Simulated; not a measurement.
# La2SiF2: a closer look at a trial structure

The task, for La2SiF2: compute bands, density of states and charges, tighten the relaxation, test it by its phonons and repeat the electronic structure at other levels of theory.

Method: DFT PBE, scalar-relativistic, plane waves, PAW, unless a step names another level.

3 further runs of the same task are left out: 2 that didn't finish, 1 set aside as unsound or not needed. Runs told in other sessions of the task aren't counted.

## Step 1: The structure to begin with

Symmetry: I4/mmm, No. 139, tetragonal system. The conventional cell has a = 3.886 Å, b = 3.886 Å, c = 13.529 Å, α = 90.00°, β = 90.00°, γ = 90.00°. La (site symmetry 4mm) is surrounded by 4 F at 2.56 Å and 4 Si at 3.24 Å. Around Si (site symmetry 4/mmm) lie 8 La at 3.24 Å. F (site symmetry -4m2) has 4 La at 2.56 Å in its first shell of neighbours.

As a file:

```cif
data_structure
_symmetry_space_group_name_H-M 'P 1'
_symmetry_Int_Tables_number 1
_cell_length_a 7.3012
_cell_length_b 7.3012
_cell_length_c 7.3012
_cell_angle_alpha 149.136
_cell_angle_beta 149.136
_cell_angle_gamma 44.211
_cell_volume 102.13
loop_
_atom_site_label
_atom_site_type_symbol
_atom_site_fract_x
_atom_site_fract_y
_atom_site_fract_z
_atom_site_occupancy
La1 La 0.37313 0.37313 0.00000 1
La2 La 0.62687 0.62687 0.00000 1
Si1 Si 0.00000 0.00000 0.00000 1
F1 F 0.25000 0.75000 0.50000 1
F2 F 0.75000 0.25000 0.50000 1
```

The cell was relaxed beforehand at this level, from a generated guess; it needn't be the stable form of this composition. At a tolerance of 0.05 Å it has space group I4/mmm (No. 139); it has 20.43 Å³/atom, an uncorrected energy of -2.44 eV/atom over the elements.

## Step 2: Bands, states and charges

Contents of input.yaml:

```yaml
crystal:
  lattice:
    - [-1.9427954, 1.9427954, 6.7644817]
    - [1.9427954, -1.9427954, 6.7644817]
    - [1.9427954, 1.9427954, -6.7644817]
  atoms:
    - { symbol: La, position: [0.3731315, 0.3731315, 0.0] }
    - { symbol: La, position: [0.6268685, 0.6268685, 0.0] }
    - { symbol: Si, position: [0.0, 0.0, 0.0] }
    - { symbol: F, position: [0.25, 0.75, 0.5] }
    - { symbol: F, position: [0.75, 0.25, 0.5] }
basis:
  ecutwfc: 420
kpoints:
  mp_grid: { grid: [14, 14, 14] }
  band_path:
    path:
      - [[0.0, 0.0, 0.0], [0.0, 0.0, 0.5], [0.25, 0.25, 0.25], [0.0, 0.5, 0.0], [0.0, 0.0, 0.0], [0.5, 0.5, -0.5], [0.27062173, 0.72937827, -0.27062173]]
      - [[-0.27062173, 0.27062173, 0.27062173], [0.0, 0.0, 0.0]]
      - [[0.0, 0.0, 0.5], [-0.04124346, 0.04124346, 0.5]]
      - [[0.5, 0.5, -0.04124346], [0.5, 0.5, -0.5]]
    npoints: 14
hamiltonian:
  xc: pbe
scf:
  occupations: { method: gaussian, width: 0.1 }
  n_extra_bands: 12
output:
  forces: true
  stress: true
  eigenvalues: true
  populations: true
  dos: { projected: true, de: 0.02, nscf_kmesh: { grid: [17, 17, 17] } }
  bader: true
  write_density: true
  write_potential: true
  elf: true
  volumetric_format: npy
```

The run is started by

```
$ dft run input.yaml --threads 1 --pin off --max-ram 3072MiB --backend cpu --events-out ev --progress --plain --runs-dir out
```

Log:

```text
Warning: RAYON_NUM_THREADS=1 ignored (pool sized by the plan → 1); use --threads N
basis.fft_grid_basis auto: the FFT boxes are laid along the combinations [[1, -1, 0], [0, 1, 0], [1, 0, 1]] of the cell's own vectors, 5.495, 7.301 and 3.886 Å long. The dense box has 40×50×27 points. Along the cell's own vectors, as sized, it would have 50×50×50, 2.31 times as many. Of the 16 symmetry operations that the crystal satisfies within crystal.symmetry.tolerance (time reversal apart; of a slab, those that keep its plane) the dense box along the cell's own vectors carries 16, and the one as laid loses 14 of those. basis.fft_grid_basis: typed keeps the cell's own vectors: state it where this run's energies or levels are differenced outside the engine with another run's, or held beside a run that keeps those vectors. Those combinations have planes normal to reciprocal vector 3, as the cell's own vectors have. Each planar average written beside output.write_density, output.write_potential has a row for each plane of the box: 27. The volumetric files lie along those combinations, not along the cell's own vectors: a cube or XSF file states them, and fields.json those of NumPy files.
La: projections on atomic orbitals take those of the free atom [Kr 4d10] 4f0 5s2 5p6 5d1 6s2, of charge +0.00 (hamiltonian.pseudopotentials.projection_atoms); the dataset's partial waves leave at most 1.9e-5 of an orbital's norm unspanned inside its sphere
scf.n_extra_bands = 12 over 20 filled bands (N_el = 40.0): the run solves 32 bands
Engine: dft, aarch64-unknown-linux-gnu
Pseudopotentials: kind: paw
Pseudopotential: La, paw, valence charge 11, recommended cutoff 420 eV (normal), La.paw
Pseudopotential: Si, paw, valence charge 4, recommended cutoff 420 eV (normal), Si.paw
Pseudopotential: F, paw, valence charge 7, recommended cutoff 420 eV (normal), F.paw
Functional definition: PBE
  parameter kappa = 0.804
  parameter beta = 0.06672455060314922
  exchange = pbe_x(kappa = kappa, mu = beta*pi^2/3)
  correlation = pbe_c(beta = beta)
Crystal: 5 atoms, lattice volume = 102.129 Å³
Basis set: ecut = 420 eV, 1995 PW (Γ), FFT grids on a1−a2, a2, a1+a3, exchange–correlation on 80×100×54 points (8 copies of the dense FFT grid, shifted against one another)
Bands: 32, of which v1, the nominal top of the filled ones, is band 20 counted from 1 (19 counted from 0)
Symmetry: 16 space group operations
Space group: I4/mmm (ITA 139), of the structure as read, at distance tolerance 4.7e-5 Å
k-points: 244 of 2744
Non-local potential: La, projectors of the file, l = 0: 3, l = 1: 2, l = 2: 2, l = 3: 3
Non-local potential: Si, projectors of the file, l = 0: 2, l = 1: 2, l = 2: 2
Non-local potential: F, projectors of the file, l = 0: 2, l = 1: 2, l = 2: 1
PAW form: soft (Blöchl's): semilocal exchange-correlation on the pseudo side does not see the compensation charge
PAW one-centre angular grid: La, 590 points (default); XC on 64 Gauss nodes
PAW one-centre angular grid: Si, 110 points (default); XC on 64 Gauss nodes
PAW one-centre angular grid: F, 110 points (default); XC on 64 Gauss nodes
Initial density: superposition of atomic densities (neutral atoms: chi_scale 0, normalization atom), corrected by the library's trained network
Initial wavefunctions: pseudopotential atomic-orbital guess
Functional: x = pbe(κ = 0.804, μ = 0.2195149727645171), c = pbe(β = 0.06672455060314922)
SCF iter   1: F=—  HF=-14759.410406 eV  |F-HF|=—  |Δ(HF+E_count)|=         —  Δρ=4.50e-3  dr2=4.04e-2  ethr=1.77e-3  ⟨swp⟩=4.6  Hψ=31076  notcnv=0
preconditioner: auto → Kerker (q_TF=auto, 2.334 Å⁻¹)  [metal: Δε(μ)=0.005 eV  Ē_g=11.100 eV  σ=0.100 eV  W_gap=0.03  n_scr=24 (ndim 8)  ℏωp=20.8 eV  f_vac=0.000  D(μ)=1.58/eV (n_scr^D=2)]
SCF iter   2: F=—  HF=-14759.407036 eV  |F-HF|=—  |Δ(HF+E_count)|=   3.37e-3  Δρ=2.47e-3  dr2=1.53e-2  ethr=1.01e-4  ⟨swp⟩=1.7  Hψ=10274  notcnv=0  defer=282
SCF iter   3: F=—  HF=-14759.405322 eV  |F-HF|=—  |Δ(HF+E_count)|=   1.71e-3  Δρ=1.27e-3  dr2=3.08e-3  ethr=3.83e-5  ⟨swp⟩=3.0  Hψ=10967  notcnv=0  defer=282
SCF iter   4: F=—  HF=-14759.404793 eV  |F-HF|=—  |Δ(HF+E_count)|=   5.29e-4  Δρ=5.36e-4  dr2=5.88e-4  ethr=7.69e-6  ⟨swp⟩=2.1  Hψ=8988  notcnv=0  defer=282
SCF iter   5: F=—  HF=-14759.404655 eV  |F-HF|=—  |Δ(HF+E_count)|=   1.38e-4  Δρ=1.60e-4  dr2=5.01e-5  ethr=1.47e-6  ⟨swp⟩=2.3  Hψ=10513  notcnv=0  defer=282
SCF iter   6: F=—  HF=-14759.404625 eV  |F-HF|=—  |Δ(HF+E_count)|=   3.07e-5  Δρ=4.96e-5  dr2=7.62e-6  ethr=1.25e-7  ⟨swp⟩=2.1  Hψ=11434  notcnv=0  defer=1372
SCF iter   7: F=—  HF=-14759.404624 eV  |F-HF|=—  |Δ(HF+E_count)|=   2.05e-7  Δρ=1.91e-5  dr2=6.72e-7  ethr=1.91e-8  ⟨swp⟩=2.3  Hψ=10462  notcnv=0  defer=1395
SCF iter   8: F=-14759.404625 eV  HF=-14759.404625 eV  |F-HF|=2.26e-8  |Δ(HF+E_count)|=   3.28e-7  Δρ=5.59e-6  dr2=4.86e-8  ethr=2.50e-10  ⟨swp⟩=12.8  Hψ=59897  notcnv=0
SCF 1 converged in 8 iterations: F = -14759.404625 eV  dr2 = 4.86e-8
NSCF: frozen V_eff on 130 k-points
NSCF: frozen V_eff on 405 k-points
SCF converged after 8 iterations
Free energy (F): -14759.404625 eV
Harris-Foulkes:  -14759.404625 eV  (|F-HF|=2.26e-8)
Internal energy: -14759.396244 eV  (E = F + TS)
E sigma→0 (E₀):  -14759.400434 eV
Entropy (-TS):   -0.008381 eV (-1.676 meV/atom)
Fermi energy:    10.846759 eV
--- Per-component energies (eV) ---
  E_band       = -111.938829
  E_kinetic    = 835.128759
  E_local      = -2192.015318  (includes V_loc(G=0)·N_el)
  E_nonlocal   = 366.600238
  E_hartree    = 844.231286
  E_xc         = -493.080273
  E_vxc        = -545.901717  (∫ρ·V_xc dr)
  E_paw        = -11748.649087  (= ΣΔE_a)
  E_vpaw       = -264.220700  (= ΣTr[D̂ρ^β])
  E_aug_tail   = 0.004102  (compensation charges beyond the density's cutoff)
  E_ewald      = -2371.615952
  E_smearing   = -0.008381  (= −TS)
  E_closure    = 0.000000  (closes the sum)
  Σ components = -14759.404625   (vs F -14759.404625, Δ=0.00e0)
--- Forces (eV/Å), atoms counted from 1 ---
  atom   1  La     0.00000000     0.00000000    -0.00083832
  atom   2  La    -0.00000000     0.00000000     0.00083832
  atom   3  Si    -0.00000000    -0.00000000     0.00000000
  atom   4  F      0.00000000     0.00000000     0.00000000
  atom   5  F     -0.00000000     0.00000000    -0.00000000
  max |Σ_I F_I| component: 4.34e-18 eV/Å
--- Stress (GPa, compression-positive) ---
        0.010748      -0.000000      -0.000000
       -0.000000       0.010748       0.000000
       -0.000000       0.000000      -0.003050
  P = ⅓ Tr σ = 0.0061 GPa (0.061 kbar)
--- Band table (eV; the first three rows and the last of 244) ---
  k-point 0: bands = ["-22.4942", "-22.3260", "-15.0472", "-14.5236", "-6.2719", "-5.8896", "-5.8896", "-5.8508", "-5.8508", "-5.8242", "3.0842", "3.0842", "3.2621", "3.2685", "3.6921", "4.4799", "4.4799", "9.0278", "10.8193", "10.8841", "10.8841", "10.9172", "11.6165", "12.3604", "12.3955", "12.3955", "12.3987", "12.3993", "12.3993", "12.4044", "12.5974", "12.6162"]
  k-point 1: bands = ["-22.4862", "-22.3222", "-15.0398", "-14.5430", "-6.3028", "-5.9229", "-5.8889", "-5.8820", "-5.8478", "-5.8205", "3.0626", "3.1458", "3.2923", "3.3323", "3.6797", "4.4785", "4.4875", "9.0972", "10.2953", "10.7338", "10.9100", "11.4794", "11.7103", "12.2946", "12.3416", "12.3960", "12.4064", "12.4108", "12.4377", "12.4441", "12.6025", "12.6109"]
  k-point 2: bands = ["-22.4639", "-22.3118", "-15.0190", "-14.5968", "-6.3748", "-6.0004", "-5.9679", "-5.8887", "-5.8524", "-5.8227", "3.0284", "3.3253", "3.3740", "3.4743", "3.6104", "4.4991", "4.5087", "9.2689", "9.7493", "10.4074", "11.1374", "11.9091", "11.9503", "12.0802", "12.2837", "12.4227", "12.4284", "12.4556", "12.4559", "12.4670", "12.5989", "12.6162"]
  k-point 243: bands = ["-22.4129", "-22.4105", "-15.0320", "-14.5236", "-6.6022", "-5.9776", "-5.9776", "-5.7580", "-5.7580", "-5.4773", "2.7913", "3.0483", "3.0483", "3.2702", "4.3948", "4.4959", "4.4959", "8.4677", "10.4552", "10.5150", "10.9084", "10.9084", "12.1456", "12.3515", "12.3515", "12.3897", "12.4698", "12.4711", "12.4711", "12.4800", "12.5085", "12.5664"]
--- Löwdin populations: 5 sites ---
  site symbol       q [e]
     0     La     10.3300
     1     La     10.3300
     2     Si      4.4828
     3      F      7.3875
     4      F      7.3875
  spilling = 0.002056 (of n_electrons = 40.000000)
--- Bader charges: 5 sites ---
  site symbol  charge [e]  shift [e]
     0     La      1.6705     0.0000
     1     La      1.6705     0.0000
     2     Si     -1.7017     0.0000
     3      F     -0.8196     0.0000
     4      F     -0.8196     0.0000
  estimated error of the sums over rays = 6.0e-4 e
```

Run time: 2.7 min. Hardware: 1 thread of Arm Neoverse V2, shared host; peak memory 1.1 GiB.

Per atom:

| atom | Löwdin electrons | Bader charge (e) | Bader volume (Å³) |
| --- | --- | --- | --- |
| La1 | 10.33 | +1.67 | 21.6 |
| La2 | 10.33 | +1.67 | 21.6 |
| Si3 | 4.48 | -1.70 | 33.2 |
| F4 | 7.39 | -0.82 | 12.8 |
| F5 | 7.39 | -0.82 | 12.8 |

From bands.tsv, the levels nearest the Fermi level at the path's corners, in eV from the Fermi level:

| point | band 17 | band 18 | band 19 | band 20 | band 21 | band 22 | band 23 | band 24 |
| --- | --- | --- | --- | --- | --- | --- | --- | --- |
| Γ | -6.37 | -1.82 | -0.03 | 0.04 | 0.04 | 0.07 | 0.77 | 1.51 |
| X | -6.21 | -2.43 | -2.26 | -1.95 | 1.13 | 1.38 | 1.41 | 1.45 |
| P | -6.20 | -2.35 | -2.35 | -1.95 | 1.16 | 1.39 | 1.39 | 1.40 |
| N | -6.30 | -2.34 | -0.55 | -0.18 | 0.74 | 0.75 | 0.94 | 1.32 |
| Γ | -6.37 | -1.82 | -0.03 | 0.04 | 0.04 | 0.07 | 0.77 | 1.51 |
| M | -6.35 | -2.38 | -0.39 | -0.33 | 0.06 | 0.06 | 1.30 | 1.50 |
| S | -6.35 | -2.29 | -0.56 | -0.19 | 0.66 | 0.82 | 0.93 | 1.33 |
| S0 | -6.35 | -2.29 | -0.56 | -0.19 | 0.66 | 0.82 | 0.93 | 1.33 |
| Γ | -6.37 | -1.82 | -0.03 | 0.04 | 0.04 | 0.07 | 0.77 | 1.51 |
| X | -6.21 | -2.43 | -2.26 | -1.95 | 1.13 | 1.38 | 1.41 | 1.45 |
| R | -6.21 | -2.40 | -2.23 | -1.91 | 1.13 | 1.38 | 1.40 | 1.41 |
| G | -6.21 | -2.40 | -2.23 | -1.91 | 1.13 | 1.38 | 1.40 | 1.41 |
| M | -6.35 | -2.38 | -0.39 | -0.33 | 0.06 | 0.06 | 1.30 | 1.50 |

Counts of states by energy window (eV from the Fermi level), total and by projection:

```csv
from,to,total,La 5d,La 4f,Si 3p,F 2p
-8,-7,8.38,0.74,0.08,0.02,6.91
-7,-6,5.52,0.39,0.06,0.02,3.72
-6,-5,0.00,0.00,0.00,0.00,0.00
-5,-4,0.00,0.00,0.00,0.00,0.00
-4,-3,0.00,0.00,0.00,0.00,0.00
-3,-2,1.31,0.38,0.04,0.70,0.03
-2,-1,2.99,1.05,0.15,1.46,0.08
-1,0,1.71,0.67,0.18,0.75,0.02
```

The solved bands begin to run out at 1.7 eV, so nothing above is shown.

A further 20 or so states lie below the table's range.

The maps below are laid out on this run's own conventional cell (a, b, c = 3.886, 3.886, 13.529 Å).

Density in a lattice plane of the grid's cell (edges 3.89 and 13.53 Å, at 0.000 of the third edge), which holds La and Si and F.

Ten even steps from ' ' (0.02 e/Å³) to '@' (13.37 e/Å³):
```
            
            
            
            
    ..@@..  
            
....      ..
....      ..
            
            
            
....      ..
....      ..
            
    ..@@..  
            
            
            
            
            
```
Columns run along the first of these edges and rows up along the second, over one cell in 6 and 20 even steps from the bottom left corner. Atoms in the plane (fractional): La at (0.00, 0.37), La at (0.00, 0.63), Si at (0.00, 0.00), F at (0.50, 0.25), F at (0.50, 0.75).

ELF in the same plane.

Ten even steps from ' ' (0.02) to '@' (0.83):
```
##@@##--##@@
@@@@--  --@@
++::      ::
    **@@**  
    @@++@@  
@@++==@@==++
::@@::  ::@@
--@@::  ::@@
%%==..--..==
    --==--  
%%==..--..==
--@@::  ::@@
::@@::  ::@@
@@++==@@==++
    @@++@@  
    **@@**  
++::      ::
@@@@--  --@@
##@@##--##@@
****%%==%%**
```
Columns run along the first of these edges and rows up along the second, over one cell in 6 and 20 even steps from the bottom left corner. Atoms in the plane (fractional): La at (0.00, 0.37), La at (0.00, 0.63), Si at (0.00, 0.00), F at (0.50, 0.25), F at (0.50, 0.75).

Both are smooth fields of the valence electrons: close to the nuclei they are not physical.

Outside the cores ELF peaks at 0.84 beside Si, off the lines to its neighbours, 1.2 Å from Si; 0.82 in the shell around F, 0.6 Å from F.

## Step 3: Changing settings: xc pbesol, occupations.method fermi_dirac, occupations.width 0.025, scf.algorithm direct_min, ecutwfc left out

Contents of input.yaml:

```yaml
crystal:
  lattice:
    - [-1.9427954, 1.9427954, 6.7644817]
    - [1.9427954, -1.9427954, 6.7644817]
    - [1.9427954, 1.9427954, -6.7644817]
  atoms:
    - { symbol: La, position: [0.3731315, 0.3731315, 0.0] }
    - { symbol: La, position: [0.6268685, 0.6268685, 0.0] }
    - { symbol: Si, position: [0.0, 0.0, 0.0] }
    - { symbol: F, position: [0.25, 0.75, 0.5] }
    - { symbol: F, position: [0.75, 0.25, 0.5] }
kpoints:
  mp_grid: { grid: [14, 14, 14] }
hamiltonian:
  xc: pbesol
scf:
  occupations: { method: fermi_dirac, width: 0.025 }
  algorithm: direct_min
output:
  forces: true
  eigenvalues: true
  stress: true
```

The run is started by

```
$ dft run input.yaml --threads 1 --pin off --max-ram 3072MiB --backend cpu --events-out ev --progress --plain --runs-dir out
```

Log (excerpt; [...] marks lines left out):

```text
Warning: RAYON_NUM_THREADS=1 ignored (pool sized by the plan → 1); use --threads N
[...]
[... 4 set-up lines as earlier in the session ...]
Functional definition: PBEsol
[...]
Crystal: 5 atoms, lattice volume = 102.129 Å³
[...]
  atom   2  La    -0.00000000     0.00000000     0.26740031
  atom   3  Si    -0.00000000     0.00000000     0.00000000
  atom   4  F      0.00000000     0.00000000     0.00000000
  atom   5  F     -0.00000000    -0.00000000    -0.00000000
[...]
--- Stress (GPa, compression-positive) ---
       -3.471135      -0.000000      -0.000000
       -0.000000      -3.471135       0.000000
       -0.000000       0.000000      -3.560841
  P = ⅓ Tr σ = -3.5010 GPa (-35.010 kbar)
--- Band table (eV; the first three rows and the last of 244) ---
[... band rows left out ...]
[...]
```

Wall time 3.2 min (1 thread of Arm Neoverse V2, shared host); peak memory 1.4 GiB.

| run | ending | energy change | pressure (GPa) | gap (eV) | force (eV/Å) | cycles | time |
| --- | --- | --- | --- | --- | --- | --- | --- |
| step 2 | converged | - | 0.0 | 0.00 | 0.00 | 8 | 2.7 min |
| variant | converged | not comparable | -3.5 | 0.00 | 0.27 | 8 | 3.2 min |

A change of functional puts the total energy on another scale; the pressure goes from 0.0 to -3.5 GPa and the largest force goes from 0.00 to 0.27 eV/Å. The smearing changed too.

[end of part 1 of 3]
